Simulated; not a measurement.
# TaSnO3: one candidate structure, part 2 of 3

Aim: relax TaSnO3 from this start, tetragonal perovskite type (P4mm, No. 99), and see where it ends.

DFT r2SCAN, scalar-relativistic, plane waves, PAW. Earlier steps stand in the parts before.

### Step 4. Coarse relaxation

input.yaml reads:

```yaml
crystal:
  lattice:
    - [3.3230587779, 0.0, 0.0]
    - [0.0, 3.3230587779, 0.0]
    - [0.0, 0.0, 6.9464000688]
  atoms:
    - { symbol: Ta, position: [0.0, 0.0, 0.1751356585], spin: 2.11 }
    - { symbol: Sn, position: [0.5, 0.5, 0.6871890203] }
    - { symbol: O, position: [0.5, 0.5, 0.9902852346] }
    - { symbol: O, position: [0.0, 0.5, 0.3036950432] }
    - { symbol: O, position: [0.5, 0.0, 0.3036950432] }
basis:
  ecutwfc: 500
kpoints:
  mp_grid: { grid: [6, 6, 4] }
hamiltonian:
  xc: r2scan
scf:
  occupations: { method: gaussian, width: 0.1 }
  lower_state_search: "off"
output:
  forces: true
  stress: true
  eigenvalues: true
  populations: true
magnetization:
  spin_polarized: true
relax:
  adjacent_minimum: "off"
  f_tol: 0.04
  max_steps: 70
  cell: { stress_tol: 0.4 }
```

Command:

```console
> dft run input.yaml --threads 1 --pin off --max-ram 2560MiB --backend cpu --events-out ev --progress --plain --runs-dir out
```

What it wrote:

```text
Warning: RAYON_NUM_THREADS=1 ignored (pool sized by the plan → 1); use --threads N
Engine: dft, aarch64-unknown-linux-gnu
Pseudopotentials: kind: paw
Pseudopotential: Ta, paw, valence charge 13, recommended cutoff 500 eV (meta_gga), Ta.paw
Pseudopotential: Sn, paw, valence charge 14, recommended cutoff 500 eV (meta_gga), Sn.paw
Pseudopotential: O, paw, valence charge 6, recommended cutoff 500 eV (meta_gga), O.paw
Functional definition: r2SCAN
  parameter k0 = 0.174
  parameter k1 = 0.065
  parameter a1 = 4.9479
  exchange = r2scan_x(k0 = k0, k1 = k1, a1 = a1)
  correlation = r2scan_c
Crystal: 5 atoms, lattice volume = 76.707 Å³
Basis set: ecut = 500 eV, 1937 PW (Γ), exchange–correlation on 100×100×216 points (64 copies of the dense FFT grid, shifted against one another)
Bands: 29, of which v1, the nominal top of the filled ones, is band 23 counted from 1 (22 counted from 0)
Symmetry: 8 space group operations
Space group: P4mm (ITA 99), of the structure as read, at distance tolerance 4.2e-5 Å
Magnetic group: BNS 99.163 (UNI 823), of the structure as read, at distance tolerance 4.2e-5 Å
k-points: 30 of 144 (time reversal used)
Non-local potential: Ta, projectors of the file, l = 0: 3, l = 1: 2, l = 2: 2, l = 3: 1
Non-local potential: Sn, projectors of the file, l = 0: 2, l = 1: 2, l = 2: 2, l = 3: 2
Non-local potential: O, projectors of the file, l = 0: 2, l = 1: 2, l = 2: 1
PAW form: soft (Blöchl's): semilocal exchange-correlation on the pseudo side does not see the compensation charge
PAW frozen core: Ta, regenerated for the run's functional (the file was generated under x = pbe(κ = 0.804, μ = 0.2195149727645171), c = pbe(β = 0.06672455060314922))
PAW frozen core: Sn, regenerated for the run's functional (the file was generated under x = pbe(κ = 0.804, μ = 0.2195149727645171), c = pbe(β = 0.06672455060314922))
PAW frozen core: O, regenerated for the run's functional (the file was generated under x = pbe(κ = 0.804, μ = 0.2195149727645171), c = pbe(β = 0.06672455060314922))
PAW one-centre angular grid: Ta, 590 points (default); XC on 160 Gauss nodes
PAW one-centre angular grid: Sn, 590 points (default); XC on 249 of its mesh's 2787 points in the sphere
PAW one-centre angular grid: O, 302 points (default); XC on 160 Gauss nodes
Initial density: superposition of atomic densities (chi_scale 0.1, normalization cell, long waves kept (reshape's long-wave potential 0.58 eV rms))
Starting moments: Σ|m| = 2.11 μB on 1 of 5 sites
Initial wavefunctions: pseudopotential atomic-orbital guess
Functional: x = r2scan, c = r2scan; τ floored in thin density (d = 2e-4 eV/Å³)
SCF iter   1: F=-17687.375032 eV  HF=-17688.584553 eV  |F-HF|=1.21e0  |Δ(HF+E_count)|=         —  Δρ=5.30e-2 (↑5.30e-2 ↓5.29e-2)  dr2=3.49e0  dr2_τ=2.28e-1  dr2_m=1.44e0  M=0.075 μB ∫|m|=0.342 μB  β_m=0.30  ethr=3.10e-3  ⟨swp⟩=5.9  Hψ=7806  notcnv=0
preconditioner: auto → Kerker (q_TF=auto, 2.496 Å⁻¹)  [metal: Δε(μ)=0.027 eV  Ē_g=16.102 eV  σ=0.100 eV  W_gap=0.15  n_scr=16 (ndim 8)  ℏωp=25.8 eV  f_vac=0.000  D(μ)=2.84/eV (n_scr^D=16)]
spin=Collinear: Kerker preconditioning applied to the charge; magnetization (m = ρ↑ − ρ↓) channel mixes plain (no charge-response kernel on spin).
SCF iter   2: F=-17687.822505 eV  HF=-17688.761992 eV  |F-HF|=9.39e-1  |Δ(HF+E_count)|=   1.77e-1  Δρ=3.84e-2 (↑3.78e-2 ↓3.84e-2)  dr2=2.39e0  dr2_τ=2.35e-2  dr2_m=7.29e-1  M=0.029 μB ∫|m|=0.329 μB  β_m=0.30  ethr=3.10e-3  ⟨swp⟩=2.0  Hψ=2742  notcnv=0  defer=102  κ⁻¹=1.0e0(r=1)
SCF iter   3: F=-17688.823569 eV  HF=-17688.862930 eV  |F-HF|=3.94e-2  |Δ(HF+E_count)|=   1.01e-1  Δρ=2.58e-2 (↑2.41e-2 ↓2.58e-2)  dr2=5.63e-1  dr2_τ=8.79e-3  dr2_m=3.69e-1  M=0.012 μB ∫|m|=0.300 μB  β_m=0.30  ethr=3.10e-3  ⟨swp⟩=2.7  Hψ=2943  notcnv=0  defer=102  κ⁻¹=2.1e-1(r=2)
SCF iter   4: F=-17688.987225 eV  HF=-17688.952599 eV  |F-HF|=3.46e-2  |Δ(HF+E_count)|=   8.97e-2  Δρ=1.81e-2 (↑1.65e-2 ↓1.81e-2)  dr2=1.46e-1  dr2_τ=3.47e-3  dr2_m=1.87e-1  M=0.009 μB ∫|m|=0.250 μB  β_m=0.30  ethr=1.25e-3  ⟨swp⟩=3.0  Hψ=3513  notcnv=0  defer=102  κ⁻¹=7.2e-3(r=3)
SCF iter   5: F=-17689.047997 eV  HF=-17688.991332 eV  |F-HF|=5.67e-2  |Δ(HF+E_count)|=   3.87e-2  Δρ=1.28e-2 (↑1.28e-2 ↓1.18e-2)  dr2=2.98e-2  dr2_τ=2.36e-3  dr2_m=9.83e-2  M=-0.004 μB ∫|m|=0.206 μB  β_m=0.30  ethr=3.23e-4  ⟨swp⟩=2.9  Hψ=3447  notcnv=0  defer=102  κ⁻¹=8.6e-4(r=4)
SCF iter   6: F=-17689.053187 eV  HF=-17689.026504 eV  |F-HF|=2.67e-2  |Δ(HF+E_count)|=   3.52e-2  Δρ=8.89e-3 (↑8.86e-3 ↓8.89e-3)  dr2=1.88e-2  dr2_τ=7.87e-4  dr2_m=5.15e-2  M=-0.007 μB ∫|m|=0.172 μB  β_m=0.30  ethr=6.63e-5  ⟨swp⟩=1.2  Hψ=2307  notcnv=0  defer=101  κ⁻¹=5.8e-4(r=5)
SCF iter   7: F=-17689.063033 eV  HF=-17689.044595 eV  |F-HF|=1.84e-2  |Δ(HF+E_count)|=   1.81e-2  Δρ=6.28e-3 (↑6.28e-3 ↓6.28e-3)  dr2=1.74e-3  dr2_τ=3.73e-4  dr2_m=2.73e-2  M=-0.012 μB ∫|m|=0.145 μB  β_m=0.30  ethr=4.17e-5  ⟨swp⟩=2.5  Hψ=3085  notcnv=0  defer=101  κ⁻¹=3.8e-5(r=6)
SCF iter   8: F=-17689.064451 eV  HF=-17689.054625 eV  |F-HF|=9.83e-3  |Δ(HF+E_count)|=   1.00e-2  Δρ=4.60e-3 (↑4.60e-3 ↓4.59e-3)  dr2=7.68e-4  dr2_τ=1.89e-4  dr2_m=1.47e-2  M=-0.013 μB ∫|m|=0.122 μB  β_m=0.30  ethr=3.87e-6  ⟨swp⟩=2.4  Hψ=3226  notcnv=0  defer=100
Mixer restart at iter 8: flushing history
spin-set hold released at iteration 8 (site moments contracting): the magnetisation degrees of freedom join the quasi-Newton model from the next iteration; the mixer history was flushed
SCF iter   9: F=-17689.065607 eV  HF=-17689.059854 eV  |F-HF|=5.75e-3  |Δ(HF+E_count)|=   5.23e-3  Δρ=3.42e-3 (↑3.38e-3 ↓3.42e-3)  dr2=2.82e-4  dr2_τ=9.84e-5  dr2_m=8.09e-3  M=-0.015 μB ∫|m|=0.105 μB  β_m=0.46  ethr=1.71e-6  ⟨swp⟩=2.0  Hψ=2408  notcnv=0  defer=100  κ⁻¹=1.0e0(r=1)
SCF iter  10: F=-17689.067037 eV  HF=-17689.066732 eV  |F-HF|=3.05e-4  |Δ(HF+E_count)|=   6.88e-3  Δρ=8.21e-4 (↑7.07e-4 ↓8.21e-4)  dr2=8.76e-5  dr2_τ=1.34e-5  dr2_m=3.98e-4  M=-0.020 μB ∫|m|=0.056 μB  β_m=0.95  ethr=6.28e-7  ⟨swp⟩=3.0  Hψ=3632  notcnv=0  defer=100  κ⁻¹=1.3e-2(r=2)
SCF iter  11: F=-17689.067240 eV  HF=-17689.067119 eV  |F-HF|=1.21e-4  |Δ(HF+E_count)|=   3.87e-4  Δρ=2.94e-4 (↑2.94e-4 ↓2.90e-4)  dr2=5.42e-5  dr2_τ=4.09e-6  dr2_m=5.63e-5  M=-0.022 μB ∫|m|=0.039 μB  β_m=1.20  ethr=1.95e-7  ⟨swp⟩=2.7  Hψ=3160  notcnv=0  defer=100  κ⁻¹=7.7e-3(r=3)
SCF iter  12: F=-17689.067319 eV  HF=-17689.067223 eV  |F-HF|=9.60e-5  |Δ(HF+E_count)|=   1.04e-4  Δρ=9.29e-5 (↑9.29e-5 ↓9.08e-5)  dr2=3.57e-5  dr2_τ=2.72e-7  dr2_m=3.78e-6  M=-0.027 μB ∫|m|=0.035 μB  β_m=1.20  ethr=1.20e-7  ⟨swp⟩=2.0  Hψ=2946  notcnv=0  defer=100  κ⁻¹=1.1e-3(r=4)
SCF iter  13: F=-17689.067377 eV  HF=-17689.067335 eV  |F-HF|=4.19e-5  |Δ(HF+E_count)|=   1.12e-4  Δρ=7.88e-5 (↑7.41e-5 ↓7.88e-5)  dr2=2.09e-5  dr2_τ=1.40e-7  dr2_m=2.81e-6  M=-0.036 μB ∫|m|=0.040 μB  β_m=1.20  ethr=7.94e-8  ⟨swp⟩=2.0  Hψ=2560  notcnv=0  defer=100  κ⁻¹=1.2e-4(r=5)
SCF iter  14: F=-17689.067549 eV  HF=-17689.067504 eV  |F-HF|=4.50e-5  |Δ(HF+E_count)|=   1.69e-4  Δρ=1.04e-4 (↑9.64e-5 ↓1.04e-4)  dr2=3.85e-6  dr2_τ=2.41e-7  dr2_m=6.71e-6  M=-0.070 μB ∫|m|=0.070 μB  β_m=1.20  ethr=4.65e-8  ⟨swp⟩=3.1  Hψ=3320  notcnv=0  defer=100  κ⁻¹=2.1e-5(r=6)
SCF iter  15: F=-17689.067613 eV  HF=-17689.067562 eV  |F-HF|=5.10e-5  |Δ(HF+E_count)|=   5.79e-5  Δρ=1.14e-4 (↑1.05e-4 ↓1.14e-4)  dr2=3.17e-6  dr2_τ=2.94e-7  dr2_m=8.20e-6  M=-0.081 μB ∫|m|=0.082 μB  β_m=1.08  ethr=8.55e-9  ⟨swp⟩=2.3  Hψ=2768  notcnv=0  defer=100  κ⁻¹=8.6e-6(r=7)
SCF iter  16: F=-17689.067372 eV  HF=-17689.067306 eV  |F-HF|=6.61e-5  |Δ(HF+E_count)|=   2.57e-4  Δρ=6.82e-5 (↑6.82e-5 ↓6.31e-5)  dr2=5.59e-6  dr2_τ=1.42e-7  dr2_m=2.16e-6  M=-0.031 μB ∫|m|=0.036 μB  β_m=1.20  ethr=7.04e-9  ⟨swp⟩=3.1  Hψ=3865  notcnv=0  defer=100  κ⁻¹=3.9e-6(r=8)
SCF iter  17: F=-17689.067351 eV  HF=-17689.067294 eV  |F-HF|=5.69e-5  |Δ(HF+E_count)|=   1.16e-5  Δρ=4.83e-5 (↑4.66e-5 ↓4.83e-5)  dr2=3.24e-6  dr2_τ=9.05e-8  dr2_m=1.16e-6  M=-0.019 μB ∫|m|=0.026 μB  β_m=0.85  ethr=7.04e-9  ⟨swp⟩=2.2  Hψ=2836  notcnv=0  defer=100  κ⁻¹=4.4e-6(r=8)
SCF iter  18: F=-17689.067337 eV  HF=-17689.067297 eV  |F-HF|=3.98e-5  |Δ(HF+E_count)|=   3.01e-6  Δρ=4.42e-5 (↑4.42e-5 ↓1.92e-5)  dr2=3.43e-6  dr2_τ=4.32e-8  dr2_m=4.51e-7  M=0.003 μB ∫|m|=0.008 μB  β_m=1.20  ethr=7.04e-9  ⟨swp⟩=3.0  Hψ=3213  notcnv=0  defer=100  κ⁻¹=1.3e-4(r=8)
SCF iter  19: F=-17689.067352 eV  HF=-17689.067351 eV  |F-HF|=8.46e-7  |Δ(HF+E_count)|=   5.38e-5  Δρ=1.99e-5 (↑9.64e-6 ↓1.99e-5)  dr2=5.16e-7  dr2_τ=9.04e-9  dr2_m=8.23e-8  M=-0.002 μB ∫|m|=0.003 μB  β_m=1.20  ethr=7.04e-9  ⟨swp⟩=2.9  Hψ=3486  notcnv=0  defer=100  κ⁻¹=4.7e-4(r=8)
SCF iter  20: F=-17689.067352 eV  HF=-17689.067351 eV  |F-HF|=8.92e-7  |Δ(HF+E_count)|=   2.89e-7  Δρ=1.05e-5 (↑1.05e-5 ↓9.11e-6)  dr2=2.31e-7  dr2_τ=4.29e-9  dr2_m=3.23e-8  M=0.003 μB ∫|m|=0.003 μB  β_m=1.20  ethr=1.15e-9  ⟨swp⟩=2.7  Hψ=2814  notcnv=0  defer=100  κ⁻¹=1.4e-3(r=8)
SCF iter  21: F=-17689.067352 eV  HF=-17689.067351 eV  |F-HF|=7.70e-7  |Δ(HF+E_count)|=   2.21e-7  Δρ=6.50e-6 (↑4.95e-6 ↓6.50e-6)  dr2=4.08e-8  dr2_τ=9.99e-10  dr2_m=3.42e-9  M=0.000 μB ∫|m|=0.001 μB  β_m=1.20  ethr=2.22e-10  ⟨swp⟩=9.1  Hψ=8761  notcnv=0  κ⁻¹=9.4e-4(r=8)
iter 22 did not close the SCF: its close was put off for a magnetic moment that had not settled (scf_convergence_deferred on its scf_iter line)
SCF iter  22: F=-17689.067352 eV  HF=-17689.067352 eV  |F-HF|=2.53e-7  |Δ(HF+E_count)|=   8.09e-7  Δρ=4.50e-6 (↑4.50e-6 ↓4.10e-6)  dr2=3.17e-8  dr2_τ=4.43e-10  dr2_m=7.65e-9  M=-0.002 μB ∫|m|=0.002 μB  β_m=1.20  ethr=9.07e-11  ⟨swp⟩=6.0  Hψ=7135  notcnv=0  κ⁻¹=2.4e-4(r=8)
iter 23 did not close the SCF: its close was put off for a magnetic moment that had not settled (scf_convergence_deferred on its scf_iter line)
SCF iter  23: F=-17689.067352 eV  HF=-17689.067352 eV  |F-HF|=1.88e-9  |Δ(HF+E_count)|=   1.95e-7  Δρ=1.71e-6 (↑1.50e-6 ↓1.71e-6)  dr2=4.25e-9  dr2_τ=5.03e-11  dr2_m=1.17e-9  M=-0.001 μB ∫|m|=0.001 μB  β_m=1.20  ethr=7.05e-11  ⟨swp⟩=2.9  Hψ=6478  notcnv=0  κ⁻¹=1.3e-4(r=8)
iter 24 did not close the SCF: its close was put off for a magnetic moment that had not settled (scf_convergence_deferred on its scf_iter line)
SCF iter  24: F=-17689.067352 eV  HF=-17689.067352 eV  |F-HF|=1.26e-9  |Δ(HF+E_count)|=   4.31e-9  Δρ=1.26e-6 (↑1.16e-6 ↓1.26e-6)  dr2=2.50e-9  dr2_τ=2.83e-11  dr2_m=6.51e-10  M=-0.001 μB ∫|m|=0.001 μB  β_m=1.20  ethr=9.45e-12  ⟨swp⟩=1.9  Hψ=5007  notcnv=0  κ⁻¹=3.3e-5(r=8)
iter 25 did not close the SCF: its close was put off for a magnetic moment that had not settled (scf_convergence_deferred on its scf_iter line)
SCF iter  25: F=-17689.067352 eV  HF=-17689.067352 eV  |F-HF|=1.38e-9  |Δ(HF+E_count)|=   8.43e-9  Δρ=8.62e-7 (↑8.25e-7 ↓8.62e-7)  dr2=1.20e-9  dr2_τ=1.46e-11  dr2_m=3.58e-10  M=-0.000 μB ∫|m|=0.000 μB  β_m=1.20  ethr=5.55e-12  ⟨swp⟩=1.3  Hψ=4885  notcnv=0  κ⁻¹=3.4e-5(r=8)
iter 26 did not close the SCF: its close was put off for a magnetic moment that had not settled (scf_convergence_deferred on its scf_iter line)
SCF iter  26: F=-17689.067352 eV  HF=-17689.067352 eV  |F-HF|=3.89e-10  |Δ(HF+E_count)|=   4.14e-9  Δρ=4.71e-7 (↑4.08e-7 ↓4.71e-7)  dr2=2.25e-10  dr2_τ=6.18e-12  dr2_m=1.08e-10  M=-0.000 μB ∫|m|=0.000 μB  β_m=1.20  ethr=2.66e-12  ⟨swp⟩=1.2  Hψ=4850  notcnv=0  κ⁻¹=1.5e-5(r=8)
SCF iter  27: F=-17689.067352 eV  HF=-17689.067352 eV  |F-HF|=3.38e-10  |Δ(HF+E_count)|=  2.66e-10  Δρ=3.10e-7 (↑3.00e-7 ↓3.10e-7)  dr2=3.92e-11  dr2_τ=2.53e-12  dr2_m=4.46e-11  M=-0.000 μB ∫|m|=0.000 μB  ethr=1.00e-12  ⟨swp⟩=1.0  Hψ=4709  notcnv=0
the SCF closed 0.26 meV above the free energy of iteration 15 of the SCF that came to this state, or of a state that it met there and left: the closed state is not the lowest of this functional
WARN: the starting moments were not kept: the SCF closed with an absolute magnetisation of 1.3e-4 μB, where they sum to 2.11 μB in size (1 site). That is at most 0.1 of that sum. Measured as dr2_m measures the in/out step, that magnetisation stands 1.5e-9 eV from none, at or under the dr2_threshold of 1.0e-7 eV: it is no larger than a step whose dr2_m would equal this threshold. The system may hold no moment; this SCF shows only that its start led to no more than that. To try another start: raise the starting moments (crystal.atoms[].spin, magnetization.per_species, magnetization.initial_magnetization, or on a non-collinear deck that types none of these the spinor_matrix: blocks that start its atoms; where the total moment is fixed, keep their sum and leave initial_magnetization as it is; typed ones take the place of any that the run laid by itself, positive ones on a crystal's lanthanoids without a Hubbard term where scf.initial_density.shell_occupations: [] is typed) or, if the notice of its spin-set hold's release reads "site moments contracting" or "site moments show no strong build", lengthen the hold (scf.mixing.spin_hold: { on: { confirm: 4 } }). Each may lead to a state that holds a moment. A second SCF, from the converged charge density, with the starting moments and any scf.initial_density.shell_occupations laid on it anew, would have followed, and was not run: the deck does not ask for one (magnetization.retry_lost_moments is false, the default). To let it run, set magnetization.retry_lost_moments: true and run the deck again, where that key's refused combinations let it; where memory then withholds it, that run's warning says so.
SCF 1 converged in 27 iterations: F = -17689.067352 eV  dr2 = 3.92e-11
relax step   1: F+E_penalty+E_count = -17689.06735241 eV  Δ(F+E_penalty+E_count) = +0.000e0 eV  max|allowed force component| = 1.678e-1 eV/Å  Δτ_max = 0.0000 Å  P = +0.320 GPa  Ω = 76.707 Å³  (27 SCF iters, dr2 threshold 1.00e-7 eV, accepted)
[... 31 lines left out ...]
relax step   2: F+E_penalty+E_count = -17689.05726160 eV  Δ(F+E_penalty+E_count) = +1.009e-2 eV  max|allowed force component| = 3.426e-1 eV/Å  Δτ_max = 0.0391 Å  P = +0.199 GPa  Ω = 76.563 Å³  energy of the carried Pulay correction = +5.361e-5 eV  (15 SCF iters, dr2 threshold 5.00e-7 eV, rejected (line search))
[... 24 lines left out ...]
relax step   3: F+E_penalty+E_count = -17689.06953504 eV  Δ(F+E_penalty+E_count) = -2.183e-3 eV  max|allowed force component| = 1.015e-1 eV/Å  Δτ_max = 0.0088 Å  P = +0.246 GPa  Ω = 76.485 Å³  energy of the carried Pulay correction = +8.304e-5 eV  (17 SCF iters, accepted)
[... 16 lines left out ...]
relax step   4: F+E_penalty+E_count = -17689.06879081 eV  Δ(F+E_penalty+E_count) = +7.442e-4 eV  max|allowed force component| = 2.462e-1 eV/Å  Δτ_max = 0.0077 Å  P = -0.685 GPa  Ω = 76.520 Å³  energy of the carried Pulay correction = +6.977e-5 eV  (9 SCF iters, dr2 threshold 5.00e-7 eV, rejected (line search))
[... 24 lines left out ...]
relax step   5: F+E_penalty+E_count = -17689.06987379 eV  Δ(F+E_penalty+E_count) = -3.387e-4 eV  max|allowed force component| = 2.058e-2 eV/Å  Δτ_max = 0.0037 Å  P = -0.059 GPa  Ω = 76.476 Å³  energy of the carried Pulay correction = +8.627e-5 eV  (16 SCF iters, accepted)
[... 10 lines left out ...]
relax step   6: F+E_penalty+E_count = -17689.06978645 eV  Δ(F+E_penalty+E_count) = +8.733e-5 eV  max|allowed force component| = 2.063e-2 eV/Å  Δτ_max = 0.0000 Å  P = -0.058 GPa  Ω = 76.476 Å³  stress off target by 1.38e-1 GPa  SCF on the basis re-selected at this cell (its energy is not comparable with the rows above)  (4 SCF iters)
basis re-selected at this cell: Δ(F+E_penalty+E_count) = +8.733e-5 eV, ΔP = +0.001 GPa vs the last step (what re-selecting the basis moved, of the pressure what is left beyond the Pulay correction that the steps carried, after the strain that the cell walked since its last selection, with what the two solves' SCF thresholds leave and, on support functions, any second-order correction that the steps lacked; it is no measure of the basis error at this ecutwfc). This SCF's stress stands 1.38e-1 GPa from its target on what of the cell is left free (relax.cell.stress_tol is 4.00e-1 GPa) and its largest allowed force component is 2.06e-2 eV/Å (relax.f_tol is 4.00e-2 eV/Å): within both
SCF converged after 4 iterations
Stability not checked: this state was not tested for a lower state beside it, because the mixer in use, unlike msr1, does not test its closes by its own steps (another_mixer; see scf.mixing.algorithm and scf.lower_state_search)
Magnetization: -0.0001 μB (22.5000 up, 22.5000 down)
Absolute magnetization: 0.0001 μB (∫|ρ↑−ρ↓|, with the PAW one-centre terms)
Spin contamination: 0.0000 ħ² per cell (⟨S²⟩ above its minimum at these occupations)
Per-site moments (μB) at R_I (Å): [(3.111816048427079e-8, 0.7792461921825738), (-7.690263343120874e-6, 0.8722490757816752), (-6.6974898628880654e-6, 0.8722490757816752), (-2.126957943151546e-6, 0.7792461921825738), (-2.1269579431412365e-6, 0.7792461921825738)]
Free energy (F): -17689.069786 eV
Harris-Foulkes:  -17689.069786 eV  (|F-HF|=4.47e-10)
Internal energy: -17689.056957 eV  (E = F + TS)
E sigma→0 (E₀):  -17689.063372 eV
Entropy (-TS):   -0.012830 eV (-2.566 meV/atom)
Fermi energy:    9.899750 eV
--- Per-component energies (eV) ---
  E_band       = -353.581074
  E_kinetic    = 1077.523431
  E_local      = -3196.204299  (includes V_loc(G=0)·N_el)
  E_nonlocal   = 125.483034
  E_hartree    = 1417.706954
  E_xc         = -797.373025
  E_vxc        = -640.411780  (∫ρ·V_xc dr)
  E_paw        = -13061.198846  (= ΣΔE_a)
  E_vpaw       = -593.373013  (= ΣTr[D̂ρ^β])
  E_aug_tail   = 0.003151  (compensation charges beyond the density's cutoff)
  E_vtau       = 37.984168  (kinetic-family band-sum trace: ∫τ·v_τ [+ j·A + Jᵃ·Aᵃ] dr)
  E_ewald      = -3254.880574
  E_core_change = -0.116783  (= ΣΔE_core)
  E_smearing   = -0.012830  (= −TS)
  E_closure    = -0.000000  (closes the sum)
  Σ components = -17689.069786   (vs F -17689.069786, Δ=0.00e0)
--- Forces (eV/Å), atoms counted from 1 ---
  atom   1  Ta     0.00000000     0.00000000    -0.02062994
  atom   2  Sn    -0.00000000     0.00000000    -0.00518552
  atom   3  O      0.00000000    -0.00000000    -0.00308397
  atom   4  O      0.00000000    -0.00000000     0.01445993
  atom   5  O     -0.00000000     0.00000000     0.01445993
  max |Σ_I F_I| component: 2.04e-5 eV/Å
--- Stress (GPa, compression-positive) ---
       -0.018164       0.000000       0.000000
        0.000000      -0.018164       0.000000
        0.000000       0.000000      -0.138451
  P = ⅓ Tr σ = -0.0583 GPa (-0.583 kbar)
--- Band table (eV; the first three rows and the last of 60) ---
  k-point 0 ↑: bands = ["-61.6316", "-27.7271", "-27.3420", "-27.3420", "-12.3871", "-12.2877", "-12.0929", "-12.0929", "-12.0921", "-10.9947", "-9.4675", "-9.1580", "0.7469", "3.1144", "3.1144", "3.9611", "5.1991", "6.1402", "6.4083", "6.4083", "8.3740", "8.3740", "10.3959", "11.7760", "14.3324", "15.5997", "15.5997", "16.1175", "16.1698"]
[... 3 lines left out ...]
--- Relaxed structure (5 steps of the walk, 3 accepted, 1 SCFs on fresh bases) ---
  F+E_penalty+E_count = -17689.06978645 eV   max|allowed force component| = 2.063e-2 eV/Å   (the final SCF, on the basis selected at the relaxed cell)
  cell:  # Å, volume = 76.4760 Å³
    - [3.3263922982266902, 0.0, -3.916275573497936e-33]
    - [0.0, 3.3263922982266902, 0.0]
    - [-8.186438679359545e-33, 0.0, 6.911597078119667]
  atoms:
    - { symbol: Ta, position: [8.548589892130576e-35, 0.0, 0.17435913474741574] }
    - { symbol: Sn, position: [0.49999999999999994, 0.49999999999999994, 0.6858863784959558] }
    - { symbol: O, position: [0.49999999999999994, 0.49999999999999994, 0.991827710161582] }
    - { symbol: O, position: [4.911816904122484e-34, 0.49999999999999994, 0.30396338819752294] }
    - { symbol: O, position: [0.49999999999999994, 0.0, 0.30396338819752294] }
--- Löwdin populations: 5 sites ---
  site symbol       q [e]    m [muB]
     0     Ta     11.2580     0.0000
     1     Sn     13.5182    -0.0001
     2      O      6.8843    -0.0000
     3      O      6.5639    -0.0000
     4      O      6.5639    -0.0000
  spilling = 0.004705 (of n_electrons = 45.000000)
```

Run time: 5.3 min. Hardware: 1 thread of Arm Neoverse V2, shared host; peak memory 0.55 GiB.

Relaxation path:

```csv
step,E - E(step 1) (eV/cell),largest force component (eV/Å),pressure (GPa),volume (Å³)
1,0.0000,0.1678,0.32,76.71
2,0.0101,0.3426,0.20,76.56
3,-0.0022,0.1015,0.25,76.48
4,-0.0014,0.2462,-0.69,76.52
5,-0.0025,0.0206,-0.06,76.48
6,-0.0024,0.0206,-0.06,76.48
```

Step 1 is the start. Step 6 repeats the geometry before it on a plane-wave basis chosen anew for that cell, so its energy need not be comparable with the rows above. Steps 2, 4 were tried and not accepted.

|  | before | after | change |
| --- | --- | --- | --- |
| a (Å) | 3.323 | 3.326 | +0.1 % |
| b (Å) | 3.323 | 3.326 | +0.1 % |
| c (Å) | 6.946 | 6.912 | -0.5 % |
| volume (Å³/atom) | 15.34 | 15.30 | -0.3 % |
| shortest distance (Å) | 1.886 | 1.889 | +0.1 % |
| space group (0.01 Å) | P4mm | P4mm | same |

The run keeps the 8 symmetry operations of the start, so it could not have lowered the symmetry.

Site by site:

```tsv
atom	Löwdin electrons
Ta1	11.26
Sn2	13.52
O3	6.88
O4	6.56
O5	6.56
```

The Löwdin counts miss 0.21 of the 45 electrons, which the atomic orbitals do not span, so they are no charges.

(Continued in part 3 of 3.)
